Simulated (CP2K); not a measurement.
**GFN2-xTB run of CH5FOSi2 (SMILES F[SiH]1C[SiH2]O1)**

Aim: the energy difference between two shapes of CH5FOSi2 at GFN2-xTB, from 2 runs. 

Program for the calculation: CP2K 2026.2.

2 further runs of the same task are left out: 1 that didn't finish, 1 set aside as unsound or not needed.

**1. The system as given**

CH5FOSi2: 10 atoms, total charge 0, spin state singlet. SMILES: `F[SiH]1C[SiH2]O1`. The coordinates come from a GFN2-xTB relaxation.

Bond lengths: F1–Si2 1.605 Å, Si2–C3 1.905 Å, C3–Si4 1.922 Å, Si2–O5 1.649 Å, Si4–O5 1.672 Å, Si2–H6 1.441 Å, C3–H7 1.086 Å, C3–H8 1.085 Å, Si4–H9 1.454 Å, Si4–H10 1.454 Å. Some angles: F1–Si2–C3 113.6°, F1–Si2–O5 108.4°, C3–Si2–O5 89.0°, Si2–C3–Si4 83.3°, C3–Si4–O5 87.7°, Si2–O5–Si4 100.0°, F1–Si2–H6 107.6°, C3–Si2–H6 124.6°, O5–Si2–H6 111.6°, Si2–C3–H7 115.8°.

**2. Energy and forces at GFN2-xTB**

molecule.inp

```
&GLOBAL
    PROJECT molecule
    RUN_TYPE ENERGY_FORCE
    PRINT_LEVEL MEDIUM
&END GLOBAL

&FORCE_EVAL
    METHOD QUICKSTEP
    &DFT
        &QS
            METHOD XTB
            EPS_DEFAULT 1.0E-10
            &XTB
                GFN_TYPE TBLITE
                &TBLITE
                    METHOD GFN2
                &END TBLITE
                CHECK_ATOMIC_CHARGES F
            &END XTB
        &END QS
        ! isolated system
        &POISSON
            PERIODIC NONE
            POISSON_SOLVER ANALYTIC
        &END POISSON
        ! SCF settings
        &SCF
            SCF_GUESS ATOMIC
            EPS_SCF 1.0E-06
            MAX_SCF 150
            ADDED_MOS 2
            &DIAGONALIZATION
                ALGORITHM STANDARD
            &END DIAGONALIZATION
            &MIXING
                METHOD DIRECT_P_MIXING
                ALPHA 0.4
            &END MIXING
            &SMEAR ON
                METHOD FERMI_DIRAC
                ELECTRONIC_TEMPERATURE [K] 300
            &END SMEAR
        &END SCF
        ! extra output
        &PRINT
            &MOMENTS
                PERIODIC F
                REFERENCE COM
                MAX_MOMENT 1
            &END MOMENTS
            &MO ON
                ENERGIES T
                OCCUPATION_NUMBERS T
                NDIGITS 6
                &EACH
                    QS_SCF 0
                &END EACH
                ADD_LAST NUMERIC
            &END MO
            &HIRSHFELD OFF
            &END HIRSHFELD
        &END PRINT
    &END DFT
    ! atoms, cell and kinds
    &SUBSYS
        &CELL
            ABC 14.8 14.2 13.2
            PERIODIC NONE
        &END CELL
        &COORD
            F      5.023545     7.329465     6.963555
            Si     6.477075     7.938625     7.268545
            C      7.743895     7.618755     5.882215
            Si     8.512535     6.416265     7.170135
            O      7.297665     6.873885     8.223665
            H      6.289685     9.205795     7.928045
            H      7.349405     7.168715     4.976335
            H      8.358295     8.462615     5.586765
            H      9.776455     6.843425     7.748495
            H      8.381705     4.994205     6.897185
        &END COORD
    &END SUBSYS
    ! extra output
    &PRINT
        &FORCES ON
        &END FORCES
    &END PRINT
&END FORCE_EVAL
```

The run is started by

```sh
OMP_NUM_THREADS=1 cp2k.psmp -i molecule.inp -o molecule.out
```

The program printed (excerpt; [...] marks lines left out):

```text
CP2K| version string:                                       CP2K version 2026.2
[...]
 GLOBAL| Method name                                                        CP2K
[...]
 GLOBAL| Run type                                                   ENERGY_FORCE
[...]
                             - Atoms:                                         10
[...]
                             - Spherical basis functions:                     35
[...]
 Number of electrons:                                                         30
[...]
  *** SCF run converged in    19 steps ***
[...]
  Fermi energy:                                                -0.25015946190638
[...]
 TB_DIPOLE| Moment [Debye]          2.18101726       0.68884264      -1.28946467
 TB_DIPOLE| Derivative [a.u.]       0.00000000       0.00000000       0.00000000
[...]
 ENERGY| Total FORCE_EVAL ( QS ) energy [hartree]            -17.073222107707526
 FORCES| Atomic forces [hartree/bohr]
 FORCES|   Atom     x               y               z               |f|
 FORCES|      1  9.39325350E-05  1.04454533E-04  3.38131259E-05   1.44490131E-04
 FORCES|      2 -2.46959860E-04 -1.07540401E-04 -1.36680349E-04   3.02052360E-04
 FORCES|      3  9.88666911E-05 -2.44869365E-05  5.63174781E-05   1.16386816E-04
 FORCES|      4 -9.33159912E-06 -1.30158044E-04 -1.04529685E-04   1.67196442E-04
 FORCES|      5  5.27055378E-05 -1.55249551E-05  1.04717509E-04   1.18256732E-04
 FORCES|      6 -5.63096405E-06  2.40690270E-05  4.68368464E-05   5.29595695E-05
 FORCES|      7 -1.36482038E-05 -9.56779068E-06 -2.01033792E-05   2.61144010E-05
 FORCES|      8 -9.36600290E-06  7.98935433E-07 -3.02162363E-05   3.16446084E-05
 FORCES|      9  3.79621535E-05 -5.14033206E-06  2.82511848E-05   4.75991339E-05
 FORCES|     10  1.46971236E-06  1.63095964E-04  2.15935054E-05   1.64525782E-04
 FORCES| Sum    -2.07584058E-16 -2.91406439E-16  1.09307908E-16
 FORCES| Total atomic force                                       3.74108370E-16
[...]
```

Run time: 0.3 s. Hardware: 1 thread of Arm Neoverse V1, shared host.

**3. The distorted shape, same level**

qs.inp

```
&GLOBAL
    PROJECT_NAME qs
    RUN_TYPE ENERGY_FORCE
    PRINT_LEVEL MEDIUM
&END GLOBAL

&FORCE_EVAL
    METHOD Quickstep
    &DFT
        &QS
            METHOD XTB
            EPS_DEFAULT 1.0E-10
            &XTB
                GFN_TYPE TBLITE
                &TBLITE
                    METHOD GFN2
                &END TBLITE
                CHECK_ATOMIC_CHARGES F
            &END XTB
        &END QS
        &POISSON
            PERIODIC NONE
            POISSON_SOLVER ANALYTIC
        &END POISSON
        &SCF
            SCF_GUESS ATOMIC
            EPS_SCF 1.0E-06
            MAX_SCF 150
            ADDED_MOS 2
            &DIAGONALIZATION
                ALGORITHM STANDARD
            &END DIAGONALIZATION
            &MIXING
                METHOD DIRECT_P_MIXING
                ALPHA 0.4
            &END MIXING
            &SMEAR ON
                METHOD FERMI_DIRAC
                ELECTRONIC_TEMPERATURE [K] 300
            &END SMEAR
        &END SCF
        &PRINT
            &MOMENTS
                PERIODIC F
                REFERENCE COM
                MAX_MOMENT 1
            &END MOMENTS
            &MO ON
                ENERGIES T
                OCCUPATION_NUMBERS T
                NDIGITS 6
                &EACH
                    QS_SCF 0
                &END EACH
                ADD_LAST NUMERIC
            &END MO
            &HIRSHFELD OFF
            &END HIRSHFELD
        &END PRINT
    &END DFT
    &SUBSYS
        &CELL
            ABC 14.7 14.2 13.3
            PERIODIC NONE
        &END CELL
        &COORD
            F      5.014220     7.250886     7.108481
            Si     6.365103     7.744648     7.248869
            C      7.463006     7.681099     5.829742
            Si     8.312443     6.299452     7.165795
            O      7.240064     6.885218     8.290827
            H      6.169791     9.197464     7.755218
            H      7.282703     7.253546     5.009173
            H      8.161551     8.307488     5.475386
            H      9.685780     6.851916     7.713820
            H      8.370377     5.002536     6.928008
        &END COORD
    &END SUBSYS
    &PRINT
        &FORCES ON
        &END FORCES
    &END PRINT
&END FORCE_EVAL
```

The run is started by

```sh
OMP_NUM_THREADS=1 cp2k.psmp qs.inp > qs.out
```

The program printed (excerpt; [...] marks lines left out):

```text
CP2K| version string:                                       CP2K version 2026.2
[...]
 GLOBAL| Method name                                                        CP2K
[...]
 GLOBAL| Run type                                                   ENERGY_FORCE
[...]
                             - Atoms:                                         10
[...]
                             - Spherical basis functions:                     35
[...]
 Number of electrons:                                                         30
[...]
  *** SCF run converged in    19 steps ***
[...]
  Fermi energy:                                                -0.25597415897477
[...]
 TB_DIPOLE| Moment [Debye]          1.43544351      -0.94713114      -1.89464353
 TB_DIPOLE| Derivative [a.u.]       0.00000000       0.00000000       0.00000000
[...]
 ENERGY| Total FORCE_EVAL ( QS ) energy [hartree]            -16.983137303289908
 FORCES| Atomic forces [hartree/bohr]
 FORCES|   Atom     x               y               z               |f|
 FORCES|      1 -1.64263740E-01 -6.83867426E-02 -1.81591129E-02   1.78854902E-01
 FORCES|      2  1.07114678E-01  1.33893217E-01  4.49269908E-02   1.77255133E-01
 FORCES|      3  4.27061034E-02 -2.39796452E-02  1.05558446E-01   1.16367608E-01
 FORCES|      4  3.31877452E-02  1.15131972E-01  1.31158160E-02   1.20535563E-01
 FORCES|      5  8.92075458E-03 -2.32758118E-02  5.68466363E-03   2.55667495E-02
 FORCES|      6  4.73314465E-03 -2.37680226E-02 -3.85216490E-03   2.45389635E-02
 FORCES|      7 -5.23454516E-02 -7.76166848E-02 -1.22603779E-01   1.54259790E-01
 FORCES|      8  4.73695068E-02  6.17450519E-02  1.33333010E-03   7.78337932E-02
 FORCES|      9 -2.41075057E-02 -1.03632607E-02 -1.13773064E-02   2.86009109E-02
 FORCES|     10 -3.31523513E-03 -8.33800725E-02 -1.46268829E-02   8.47181975E-02
 FORCES| Sum    -1.24032729E-16  5.55111512E-17 -1.56125113E-17
 FORCES| Total atomic force                                       1.36782149E-16
[...]
```

It took 0.3 s on 1 thread of Arm Neoverse V1, shared host.

**4. Summary of results**

Level: GFN2-xTB.

| quantity | value |
| --- | --- |
| first shape: total energy | -17.07322 Eh |
| first shape: dipole moment (from atomic charges alone) | 2.63 D |
| first shape: HOMO energy | -10.84 eV |
| first shape: LUMO energy | -5.91 eV |
| first shape: HOMO–LUMO gap | 4.93 eV |
| first shape: largest force on an atom | 0.016 eV/Å |
| distorted shape: total energy | -16.98314 Eh |
| distorted shape: dipole moment (from atomic charges alone) | 2.56 D |
| distorted shape: HOMO energy | -10.37 eV |
| distorted shape: LUMO energy | -6.07 eV |
| distorted shape: HOMO–LUMO gap | 4.30 eV |
| distorted shape: largest force on an atom | 9.197 eV/Å |
| energy change with the atoms displaced | 2.451 eV |

With the atoms displaced the energy rises by 2.45 eV (237 kJ/mol). The dipole (first shape) comes from point charges on the atoms alone, without atomic dipoles, so it is partial. The dipole (distorted shape) comes from point charges on the atoms alone, without atomic dipoles, so it is partial.
